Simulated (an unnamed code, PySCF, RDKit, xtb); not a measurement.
# SnAsH3Te: from the formula to a structure

Given the formula SnAsH3Te and nothing else, which arrangement of the atoms is the most stable in the gas at 298.15 K, and what are its properties?

The funnel: GFN2-xTB relaxations, single points with a density functional, relaxations at B3LYP-D3(BJ)/def2-SVP, harmonic vibrations, and a last energy at a higher level. All values are calculated.

6 further runs of the same task are left out: 6 set aside as unsound or not needed.

### Step 1. Candidates

All bonding patterns within simple valence rules are listed by program: one Lewis structure each, at most two rings and one unusual centre or charged pair. O–O, O–halogen and N–halogen bonds and N–N–N chains are not drawn. That gives 26 candidates.

c097 [AsH]=[Sn-][TeH2+]; c140 [As@@H]1[SnH2][Te]1; c184 [AsH2][TeH]=[Sn] (triplet); c193 [As]#[SnH-][TeH2+]; c199 [SnH]#[As@@H][TeH]; c221 [SnH][As@H2+][Te-]; c256 [As]1=[TeH][SnH2]1; c356 [SnH][As@H2+][Te-] (triplet); c412 [SnH2]=[As@@H]=[Te]; c426 [As@@H]1[SnH]=[TeH]1; c445 [SnH2]=[As@H]=[Te]; c500 [AsH]=[TeH]#[SnH]; c657 [AsH2][SnH]=[Te]; c669 [As]#[Te][SnH3]; c679 [As@H3+][Sn-]=[Te]; c689 [AsH2][Te]#[SnH]; c701 [SnH2]=[As][TeH]; c731 [AsH]=[SnH][TeH]; c753 [AsH2][Sn]#[TeH]; c760 [AsH2][TeH]=[Sn]; c817 [AsH]=[Te]=[SnH2]; c856 [SnH3][As]=[Te]; c923 [As@@H2+]1[SnH-][Te]1; c936 [SnH]#[As@H][TeH]; c947 [As]#[TeH]=[SnH2]; c977 [As@@H2+]1[Sn-]=[TeH]1.

Candidates are built by distance geometry, with a force field where one applies, in up to four conformers (letters a to d). 16 starts with atoms placed at random are added, to find patterns that the rules miss.

### Step 2. Cheap relaxation of all starts

All 42 starts are relaxed the same way. One of them, c140a (enumerated, embedded by distance geometry and UFF), in full:

Input file start.xyz:

```xyz
6
c140a
As    -1.188887    -1.842813     0.228831
Sn     0.576951    -0.067818     0.521428
Te    -2.030543     0.395989     1.070155
H     -0.988392    -2.392457     1.696250
H      1.166443     0.647405    -0.969728
H      1.638422    -0.363217     1.887225
```

On the command line:

```bash
$ xtb start.xyz --gfn 2 --opt
```

What it wrote (excerpt; [...] marks lines left out):

```text
* xtb version 6.7.1
[...]
          :  # basis functions                  33          :
[...]
          :  # electrons                        18          :
[...]
          :  Hamiltonian                  GFN2-xTB          :
[...]
          :  net charge                          0          :
          :  unpaired electrons                  0          :
[...]
   *** convergence criteria satisfied after 18 iterations ***
[...]
   *** GEOMETRY OPTIMIZATION CONVERGED AFTER 12 ITERATIONS ***
[...]
   *** convergence criteria satisfied after 3 iterations ***
[...]
         ::                     SUMMARY                     ::
         :::::::::::::::::::::::::::::::::::::::::::::::::::::
         :: total energy              -9.104793356876 Eh    ::
         :: gradient norm              0.000797777369 Eh/a0 ::
         :: HOMO-LUMO gap              2.209354431183 eV    ::
         ::.................................................::
         :: SCC energy                -9.123526126800 Eh    ::
         :: -> isotropic ES            0.000061263040 Eh    ::
         :: -> anisotropic ES          0.000051723591 Eh    ::
         :: -> anisotropic XC         -0.005978142432 Eh    ::
         :: -> dispersion             -0.005369960323 Eh    ::
         :: repulsion energy           0.018732769924 Eh    ::
         :: add. restraining           0.000000000000 Eh    ::
         :: total charge              -0.000000000000 e     ::
         :::::::::::::::::::::::::::::::::::::::::::::::::::::
[...]
         9        2.0000           -0.3519217              -9.5763 (HOMO)
        10                         -0.2707294              -7.3669 (LUMO)
[...]
     #   Z          covCN         q      C6AA      α(0)
     1  33 As       2.844     0.107   211.240    26.638
     2  50 Sn       3.731     0.018   334.769    33.370
     3  52 Te       1.873    -0.026   423.545    38.038
     4   1 H        0.970    -0.049     4.057     3.148
     5   1 H        0.928    -0.031     3.658     2.991
     6   1 H        0.925    -0.019     3.408     2.887
[...]
     #   Z sym  total        # sym  WBO       # sym  WBO       # sym  WBO
 ---------------------------------------------------------------------------
     1  33 As   3.136 --     3 Te   1.051     4 H    0.973     2 Sn   0.779
                             6 H    0.170     5 H    0.163
     2  50 Sn   2.980 --     1 As   0.779     3 Te   0.740     5 H    0.725
                             6 H    0.714
     3  52 Te   1.848 --     1 As   1.051     2 Sn   0.740
     4   1 H    0.998 --     1 As   0.973
     5   1 H    0.999 --     2 Sn   0.725     1 As   0.163
     6   1 H    1.000 --     2 Sn   0.714     1 As   0.170
 ---------------------------------------------------------------------------
[...]
molecular dipole:
                 x           y           z       tot (Debye)
 q only:       -0.195      -0.222      -0.149
   full:        0.452      -1.005      -0.202       2.848
molecular quadrupole (traceless):
[...]
          | TOTAL ENERGY               -9.104793356876 Eh   |
          | GRADIENT NORM               0.000797777369 Eh/α |
          | HOMO-LUMO GAP               2.209354431183 eV   |
           -------------------------------------------------
[...]
```

### Step 3. The minima found

41 of the 42 relaxations converged; 13 ended on a minimum already found. 28 distinct structures remain, the lowest 22 here:

| label | start | SMILES after | spin | energy (kcal/mol) | note |
| --- | --- | --- | --- | --- | --- |
| c221a | drawn | [AsH2][Te][SnH] ‡ | singlet | 0.0 | bonds changed |
| c689a | drawn and random | [AsH2][Te][SnH] ‡ | singlet | 2.3 |  |
| c426a | drawn | [AsH]1[SnH][TeH]1 ‡ | singlet | 2.6 |  |
| c090 | random and drawn | [AsH2][Te][SnH] ‡ | singlet | 2.7 |  |
| c697 | random and drawn | [AsH]1[SnH][TeH]1 ‡ | singlet | 2.9 |  |
| c127 | random and drawn | [AsH2]1[SnH][Te]1 ‡ | singlet | 5.3 |  |
| c936a | drawn and random | [AsH]1[SnH][TeH]1 ‡ | singlet | 6.7 | bonds changed |
| c753a | drawn and random | [AsH2][Sn][TeH] ‡ | singlet | 8.6 |  |
| c582 | random | [AsH2][Sn][TeH] ‡ | singlet | 11.5 |  |
| c204 | random | [AsH3].[Sn][Te] ‡ | singlet | 12.5 | loosely bound |
| c679a | drawn and random | [AsH3].[Sn][Te] ‡ | singlet | 12.8 | loosely bound |
| c557 | random | [AsH3].[Sn][Te] ‡ | singlet | 14.6 | fell apart |
| c701a | drawn | [AsH]1[SnH][TeH]1 ‡ | singlet | 15.7 | bonds changed |
| c103 | random | [AsH]1[Sn][Te]1.[H][H] ‡ | singlet | 18.1 | fell apart |
| c024 | random and drawn | [AsH][Te][SnH2] ‡ | singlet | 19.1 |  |
| c657a | drawn | [AsH2][SnH]=[Te] | singlet | 25.6 |  |
| c256a | drawn | [H]1[As][TeH][SnH]1 ‡ | singlet | 28.2 | bonds changed |
| c140a | drawn | [As@@H]1[SnH2][Te]1 | singlet | 32.6 |  |
| c304 | random | [SnH][As][TeH2] ‡ | singlet | 33.6 |  |
| c193a | drawn | [AsH][Sn][TeH2] ‡ | singlet | 33.7 | bonds changed |
| c947a | drawn | [As]1=[TeH][SnH2]1 | singlet | 33.9 | bonds changed |
| c097a | drawn | [AsH][Sn][TeH2] ‡ | singlet | 33.9 |  |

‡ marks the bonded skeleton alone, with all bonds drawn single: no Lewis structure was assigned that passes a check against the bond lengths.

GFN2-xTB has no spin polarisation, so it can't rank spin states and is rough for open shells.

### Step 4. Second filter: single points

A choice of the minima (the low ones first, few conformers of a pattern, up to a cap) and the lowest that fell apart get a single point at r2SCAN-D4/def2-SVP on the tight-binding geometry, and one at HF/STO-3G for comparison. The lowest singlets are also tried as triplets at the same geometry (label ending in t). Within 40 kcal/mol but not screened, among others: c090, c936a, c701a, c097a. The first, c221a:

Input file input.yaml:

```yaml
crystal:
  periodic: [false, false, false]
  atoms:
    - {symbol: As, position_ang: [1.114500, -0.383599, 0.775822]}
    - {symbol: Sn, position_ang: [-2.585377, -1.959724, 0.283537]}
    - {symbol: Te, position_ang: [-1.334902, 0.320080, 1.027804]}
    - {symbol: H, position_ang: [-1.024865, -2.773757, -0.122185]}
    - {symbol: H, position_ang: [1.530319, 0.935492, 0.182210]}
    - {symbol: H, position_ang: [1.482721, 0.170276, 2.125962]}
basis:
  gaussian:
    orbitals: def2-SVP
hamiltonian:
  xc: r2scan
  dispersion: d4
scf:
  lower_state_search: "off"
```

On the command line:

```bash
$ dft run input.yaml --threads 1 --pin off --max-ram 2610MiB --events-out events.jsonl --progress --plain --runs-dir runs
```

What it wrote (excerpt; [...] marks lines left out):

```text
Warning: RAYON_NUM_THREADS=1 ignored (pool sized by the plan → 1); use --threads N
Functional definition: r2SCAN
  name "r2SCAN"
[...]
1148 factors; their error is unknown
[...]
mean field -74013.00841583 eV, -2719.9278914630 hartree, gradient 9.0e-6 eV, S^2 0.000000; 0 other end points of the search recorded, 0 dependent functions left out
reference -74013.00842537 eV, -2719.9278918135 hartree; 41, 41 occupied and 58, 58 virtual orbitals, 1148 factors
Total energy: -74013.05253383 eV, -2719.9295127694 hartree
Checks for a lower state left out: stability, starts, cluster_reference, orbital_swaps, neighbouring_geometries, increment
```

It took 1.5 s on 1 thread of AMD EPYC 9R45 (Zen 5), shared host.

Relative energies in kcal/mol, each column from its lowest structure that stays in one piece:

| label | SMILES | spin | GFN2-xTB | HF/STO-3G | r2SCAN-D4/def2-SVP |
| --- | --- | --- | --- | --- | --- |
| c753a | [AsH2][Sn][TeH] ‡ | singlet | 8.6 | 25.5 | 0.0 |
| c582 | [AsH2][Sn][TeH] ‡ | singlet | 11.5 | 29.4 | 3.3 |
| c557 | [AsH3].[Sn][Te] ‡ | singlet | 14.6 | 50.6 | 4.4 |
| c679a | [AsH3].[Sn][Te] ‡ | singlet | 12.8 | 48.2 | 4.8 |
| c204 | [AsH3].[Sn][Te] ‡ | singlet | 12.5 | 49.8 | 5.4 |
| c221a | [AsH2][Te][SnH] ‡ | singlet | 0.0 | 28.9 | 6.6 |
| c689a | [AsH2][Te][SnH] ‡ | singlet | 2.3 | 43.2 | 11.2 |
| c140a | [As@@H]1[SnH2][Te]1 | singlet | 32.6 | 0.0 | 11.3 |
| c697 | [AsH]1[SnH][TeH]1 ‡ | singlet | 2.9 | 42.0 | 12.2 |
| c426a | [AsH]1[SnH][TeH]1 ‡ | singlet | 2.6 | 42.5 | 12.4 |
| c657a | [AsH2][SnH]=[Te] | singlet | 25.6 | 27.0 | 13.5 |
| c127 | [AsH2]1[SnH][Te]1 ‡ | singlet | 5.3 | 35.7 | 13.5 |
| c193a | [AsH][Sn][TeH2] ‡ | singlet | 33.7 | 106.2 | 36.5 |
| c024 | [AsH][Te][SnH2] ‡ | singlet | 19.1 | 90.5 | 38.5 |
| c256a | [H]1[As][TeH][SnH]1 ‡ | singlet | 28.2 | 99.4 | 38.8 |
| c753at | [AsH2][Sn][TeH] ‡ | triplet | – | – | 40.1 |
| c304 | [SnH][As][TeH2] ‡ | singlet | 33.6 | 137.0 | 48.2 |
| c947a | [As]1=[TeH][SnH2]1 | singlet | 33.9 | 97.9 | 48.4 |
| c679at | [AsH3].[Sn][Te] ‡ | triplet | – | – | 51.4 |

‡ marks the bonded skeleton alone, with all bonds drawn single: no Lewis structure was assigned that passes a check against the bond lengths.

Measured from c753a, GFN2-xTB misplaces c024 by 28 kcal/mol against r2SCAN-D4/def2-SVP, so minima dropped on its energies alone could hide the lowest isomer.

### Step 5. Refinement at B3LYP-D3(BJ)/def2-SVP

6 candidates are relaxed at B3LYP-D3(BJ)/def2-SVP (chosen among the lowest in one piece). The first, c753a:

Input file input.yaml:

```yaml
crystal:
  periodic: [false, false, false]
  atoms:
    - {symbol: As, position_ang: [0.012911, -1.851855, 0.130443]}
    - {symbol: Sn, position_ang: [-0.386479, 0.722132, -0.354838]}
    - {symbol: Te, position_ang: [0.619507, 1.598397, 2.005608]}
    - {symbol: H, position_ang: [-1.209541, -1.871323, 1.012923]}
    - {symbol: H, position_ang: [-0.847997, -2.286947, -1.032052]}
    - {symbol: H, position_ang: [0.992709, 0.100442, 2.578784]}
basis:
  gaussian: {orbitals: def2-SVP}
scf: {lower_state_search: off}
relax: {f_tol: 0.003}
hamiltonian: {xc: {name: B3LYP}, dispersion: d3bj}
```

On the command line:

```bash
$ dft run input.yaml --threads 1 --pin off --max-ram 2610MiB --events-out events.jsonl --progress --plain --runs-dir runs
```

What it wrote (excerpt; [...] marks lines left out):

```text
Warning: RAYON_NUM_THREADS=1 ignored (pool sized by the plan → 1); use --threads N
[...]
Functional definition: B3LYP
  name "B3LYP"
[...]
1255 factors; integrals over basis functions are off by at most 2.1e-4 eV
[...]
mean field -74013.96966711 eV, -2719.9632167957 hartree, gradient 4.3e-6 eV, S^2 0.000000; 0 other end points of the search recorded, 0 dependent functions left out
[...]
reference -74013.96989822 eV, -2719.9632252890 hartree; 41, 41 occupied and 58, 58 virtual orbitals, 1255 factors
relax step   1: F+E_penalty+E_count = -74014.39828807 eV  Δ(F+E_penalty+E_count) = +0.000e0 eV  max|allowed force component| = 8.129e-1 eV/Å  Δτ_max = 0.0000 Å  (15 SCF iters, accepted)
[...]
relax step   4: F+E_penalty+E_count = -74014.47206711 eV  Δ(F+E_penalty+E_count) = -1.709e-3 eV  max|allowed force component| = 3.175e-2 eV/Å  Δτ_max = 0.0227 Å  (22 SCF iters, accepted)
[...]
relax step  12: F+E_penalty+E_count = -74014.47551975 eV  Δ(F+E_penalty+E_count) = -5.344e-5 eV  max|allowed force component| = 1.921e-3 eV/Å  Δτ_max = 0.0037 Å  (15 SCF iters, accepted)
Total energy: -74014.47575288 eV, -2719.9818151047 hartree
Atom 0 at     0.046749    -1.853057     0.061365 Å, force     0.000019     0.000185    -0.001921 eV/Å
Atom 1 at    -0.350727     0.778515    -0.477495 Å, force    -0.000013    -0.001350    -0.000141 eV/Å
Atom 2 at     0.578728     1.569646     2.034230 Å, force    -0.000010     0.000493     0.000740 eV/Å
Atom 3 at    -1.043597    -1.801675     1.134577 Å, force    -0.000557     0.000705     0.000890 eV/Å
Atom 4 at    -0.944343    -2.309149    -1.016103 Å, force     0.000369    -0.000050     0.000199 eV/Å
Atom 5 at     0.894300     0.026565     2.604293 Å, force     0.000192     0.000017     0.000234 eV/Å
Dipole moment:    -0.152557     0.084378    -0.231128 e Å
Checks for a lower state left out: stability, starts, cluster_reference, orbital_swaps, neighbouring_geometries, increment
```

Wall time 24 s (1 thread of AMD EPYC 9R45 (Zen 5), shared host).

Energy change by step (eV): 0.0000, 0.0144, -0.0721, -0.0738, -0.0751, -0.0767, -0.0765, -0.0770, -0.0771, -0.0772, -0.0771, -0.0772.

After the run. Bond lengths: As1–Sn2 2.715 Å, Sn2–Te3 2.793 Å, As1–H4 1.531 Å, As1–H5 1.533 Å, Te3–H6 1.675 Å. Angles: As1–Sn2–Te3 92.7°, Sn2–As1–H4 90.1°, Sn2–As1–H5 93.1°, Sn2–Te3–H6 96.2°, H4–As1–H5 92.4°.

### Step 6. After refinement

| label | spin | r2SCAN-D4/def2-SVP (kcal/mol) | B3LYP-D3(BJ)/def2-SVP, relaxed (kcal/mol) | time | note |
| --- | --- | --- | --- | --- | --- |
| c582 | singlet | 3.3 | 0.0 | 53 s | same minimum as c753a |
| c753a | singlet | 0.0 | 0.0 | 24 s |  |
| c679a | singlet | 4.8 | 1.5 | 29 s | fell apart ([AsH3].[Sn][Te] ‡) |
| c204 | singlet | 5.4 | 1.5 | 35 s | same minimum as c679a |
| c221a | singlet | 6.6 | 5.8 | 67 s |  |
| c689a | singlet | 11.2 | 10.2 | 17 s |  |

‡ marks the bonded skeleton alone, with all bonds drawn single: no Lewis structure was assigned that passes a check against the bond lengths.

c582: Bond lengths: As1–Sn2 2.715 Å, Sn2–Te3 2.793 Å, Te3–H4 1.675 Å, As1–H5 1.533 Å, As1–H6 1.531 Å. Angles: As1–Sn2–Te3 92.7°, Sn2–As1–H5 93.1°, Sn2–As1–H6 90.1°, Sn2–Te3–H4 96.2°, H5–As1–H6 92.4°.

c753a: Bond lengths: As1–Sn2 2.715 Å, Sn2–Te3 2.793 Å, As1–H4 1.531 Å, As1–H5 1.533 Å, Te3–H6 1.675 Å. Angles: As1–Sn2–Te3 92.7°, Sn2–As1–H4 90.1°, Sn2–As1–H5 93.1°, Sn2–Te3–H6 96.2°, H4–As1–H5 92.4°.

c679a: Bond lengths: Sn2–Te3 2.575 Å, As1–H4 1.533 Å, As1–H5 1.521 Å, As1–H6 1.521 Å. Angles: H4–As1–H5 94.8°, H4–As1–H6 94.8°, H5–As1–H6 94.3°.

c204: Bond lengths: Sn2–Te3 2.575 Å, As1–H4 1.533 Å, As1–H5 1.521 Å, As1–H6 1.521 Å. Angles: H4–As1–H5 94.8°, H4–As1–H6 94.8°, H5–As1–H6 94.3°.

### Step 7. Harmonic analysis of the finalists

The lowest few in one piece go on as finalists (c679a drops out). Harmonic vibrations at B3LYP-D3(BJ)/def2-SVP test each finalist and give the zero-point energy and the thermal terms. The first, c753a:

Input file input.yaml:

```yaml
crystal:
  periodic: [false, false, false]
  atoms:
    - {symbol: As, position_ang: [0.046749, -1.853057, 0.061365]}
    - {symbol: Sn, position_ang: [-0.350727, 0.778515, -0.477495]}
    - {symbol: Te, position_ang: [0.578728, 1.569646, 2.034230]}
    - {symbol: H, position_ang: [-1.043597, -1.801675, 1.134577]}
    - {symbol: H, position_ang: [-0.944343, -2.309149, -1.016103]}
    - {symbol: H, position_ang: [0.894300, 0.026565, 2.604293]}
basis:
  gaussian:
    orbitals: def2-SVP
hamiltonian:
  xc: {name: B3LYP}
  dispersion: d3bj
scf:
  lower_state_search: off
phonons: {}
```

On the command line:

```bash
$ dft run input.yaml --threads 1 --pin off --max-ram 2610MiB --events-out events.jsonl --progress --plain --runs-dir runs
```

What it wrote (excerpt; [...] marks lines left out):

```text
Warning: RAYON_NUM_THREADS=1 ignored (pool sized by the plan → 1); use --threads N
[... 2 set-up lines as earlier in the session ...]
[...]
1256 factors; integrals over basis functions are off by at most 2.4e-4 eV
[...]
mean field -74014.04846537 eV, -2719.9661125784 hartree, gradient 4.5e-6 eV, S^2 0.000000; 0 other end points of the search recorded, 0 dependent functions left out
[...]
reference -74014.04869813 eV, -2719.9661211320 hartree; 41, 41 occupied and 58, 58 virtual orbitals, 1256 factors
[...]
1256 factors; integrals over basis functions are off by at most 2.4e-4 eV
mean field -74014.04838681 eV, -2719.9661096914 hartree, gradient 1.7e-6 eV, S^2 0.000000; 0 other end points of the search recorded, 0 dependent functions left out
[...]
reference -74014.04861961 eV, -2719.9661182466 hartree; 41, 41 occupied and 58, 58 virtual orbitals, 1256 factors
[...]
reference -74014.04863916 eV, -2719.9661189650 hartree; 41, 41 occupied and 58, 58 virtual orbitals, 1256 factors
Total energy: -74014.47575215 eV, -2719.9818150780 hartree
Atom 0 at     0.046749    -1.853057     0.061365 Å, force     0.000014     0.000207    -0.001921 eV/Å
Atom 1 at    -0.350727     0.778515    -0.477495 Å, force    -0.000024    -0.001364    -0.000148 eV/Å
Atom 2 at     0.578728     1.569646     2.034230 Å, force     0.000003     0.000493     0.000737 eV/Å
Atom 3 at    -1.043597    -1.801675     1.134577 Å, force    -0.000571     0.000696     0.000897 eV/Å
Atom 4 at    -0.944343    -2.309149    -1.016103 Å, force     0.000387    -0.000043     0.000200 eV/Å
Atom 5 at     0.894300     0.026565     2.604293 Å, force     0.000191     0.000011     0.000235 eV/Å
Dipole moment:    -0.152557     0.084378    -0.231128 e Å
Vibrations: 59.50 121.18 179.78 193.41 265.81 457.07 499.34 559.71 990.20 2077.95 2156.68 2176.16 cm⁻¹, zero-point energy 0.603603 eV
Checks for a lower state left out: stability, starts, cluster_reference, orbital_swaps, neighbouring_geometries, increment
```

Wall time 67 s (1 thread of AMD EPYC 9R45 (Zen 5), shared host).

### Step 8. Zero-point energy and free-energy terms

At 298.15 K and 1 atm, ideal gas, rigid rotor and harmonic oscillator:

| label | SMILES | spin | point group | lowest mode (cm⁻¹) | zero-point (kcal/mol) | G − E (kcal/mol) |
| --- | --- | --- | --- | --- | --- | --- |
| c753a | [AsH2][Sn][TeH] ‡ | singlet | C1 | 60 | 13.9 | -8.5 |
| c221a | [AsH2][Te][SnH] ‡ | singlet | C1 | 52 | 13.8 | -8.7 |
| c689a | [AsH2][Te][SnH] ‡ | singlet | C1 | 92 | 13.7 | -7.9 |

Chiral structures get −RT ln 2 for their mirror image.

‡ marks the bonded skeleton alone, with all bonds drawn single: no Lewis structure was assigned that passes a check against the bond lengths.

### Step 9. Energies at the top level

Single points at CCSD(T)/def2-SVP + MP2/def2-TZVPP - MP2/def2-SVP on the refined geometries decide the order.

c753a, CCSD(T)/def2-SVP:

Input file input.yaml:

```yaml
crystal:
  periodic: [false, false, false]
  atoms:
    - symbol: As
      position_ang: [0.046749, -1.853057, 0.061365]
    - symbol: Sn
      position_ang: [-0.350727, 0.778515, -0.477495]
    - symbol: Te
      position_ang: [0.578728, 1.569646, 2.034230]
    - symbol: H
      position_ang: [-1.043597, -1.801675, 1.134577]
    - symbol: H
      position_ang: [-0.944343, -2.309149, -1.016103]
    - symbol: H
      position_ang: [0.894300, 0.026565, 2.604293]
basis:
  gaussian:
    orbitals: def2-SVP
total_charge: 0
correlation:
  method: ccsd_t
  frozen_orbitals: {Te: 4, As: 9, H: 0, Sn: 4}
```

On the command line:

```bash
$ dft run input.yaml --threads 1 --pin off --max-ram 2610MiB --events-out events.jsonl --progress --plain --runs-dir runs
```

What it wrote (excerpt; [...] marks lines left out):

```text
Warning: RAYON_NUM_THREADS=1 ignored (pool sized by the plan → 1); use --threads N
Functional definition: HF
  name "HF"
[...]
1143 factors; integrals over basis functions are off by at most 1.1e-3 eV
[...]
mean field -73907.44368047 eV, -2716.0484589926 hartree, gradient 2.6e-6 eV, S^2 0.000000; 0 other end points of the search recorded, 0 dependent functions left out
17 core orbitals not correlated: weight in the atoms' cores, before any rotation towards them, 1.000 or more for the frozen orbitals, at most 0.000 for the correlated occupied ones
reference -73907.44368047 eV, -2716.0484589926 hartree; 24, 24 occupied and 58, 58 virtual orbitals, 1143 factors
second order -12.29539306 eV of doubles, -0.00000000 eV of singles
cycle   1  -12.68516620 eV  change   -3.9e-1 eV  update   1.1e-1
[...]
cycle  10  -13.20716431 eV  change    2.0e-5 eV  update   3.2e-5
perturbative correction -0.45452633 eV, -0.0167035346 hartree
Total energy: -73921.10537111 eV, -2716.5505168635 hartree
```

Run time: 8.4 s. Hardware: 1 thread of AMD EPYC 9R45 (Zen 5), shared host.

(Part 1 of 2 ends here.)
